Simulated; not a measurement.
# CsAs2Ir2: the cost of one run

Computed with an electronic-structure code (DFT PBE, scalar-relativistic, plane waves, PAW, unless a step's input says otherwise).

## (1) Starting point

Symmetry: I4/mmm, No. 139, tetragonal system. The conventional cell has a = 4.042 Å, b = 4.042 Å, c = 14.819 Å, α = 90.00°, β = 90.00°, γ = 90.00°. Cs (site symmetry 4/mmm) is surrounded by 8 As at 3.68 Å and 4 Cs at 4.04 Å and 8 Ir at 4.22 Å. Around As (site symmetry 4mm) lie 4 Ir at 2.45 Å. Around Ir (site symmetry -4m2) lie 4 As at 2.45 Å.

Coordinates:

```
CELL_PARAMETERS angstrom
0.00000 -4.04184 0.00000
4.04184 0.00000 0.00000
-2.02092 2.02092 7.40967
ATOMIC_POSITIONS crystal
Cs 0.00000 0.00000 0.00000
As 0.34310 0.34310 0.68621
As 0.65690 0.65690 0.31379
Ir 0.75000 0.25000 0.50000
Ir 0.25000 0.75000 0.50000
```

The structure comes from the Materials Project (structure only).

## (2) Ground state at the listed geometry

input.yaml reads:

```yaml
crystal:
  lattice:
    - [0.0, -4.04184326, 0.0]
    - [4.04184326, 0.0, 0.0]
    - [-2.02092163, 2.02092163, 7.40966708]
  atoms:
    - { symbol: Cs, position: [0.0, 0.0, 0.0] }
    - { symbol: As, position: [0.34310373, 0.34310373, 0.68620746] }
    - { symbol: As, position: [0.65689627, 0.65689627, 0.31379254] }
    - { symbol: Ir, position: [0.75, 0.25, 0.5] }
    - { symbol: Ir, position: [0.25, 0.75, 0.5] }
basis:
  ecutwfc: 420
  fft_grid_basis: typed
kpoints:
  mp_grid: { grid: [10, 10, 10] }
hamiltonian:
  xc: pbe
  pseudopotentials: { kind: paw }
scf:
  occupations: { method: gaussian, width: 0.05 }
output:
  forces: true
  stress: true
  eigenvalues: true
  bader: true
  write_density: true
  volumetric_format: npy
  elf: true
```

Launch:

```bash
dft run input.yaml --threads 2 --pin off --max-ram 4096MiB --backend cpu --events-out ev --progress --plain --runs-dir out
```

Q: Estimate wall time and peak memory on 2 threads of Intel Xeon at 2.70GHz, shared host.

About 55 s, with a peak of 0.69 GiB.
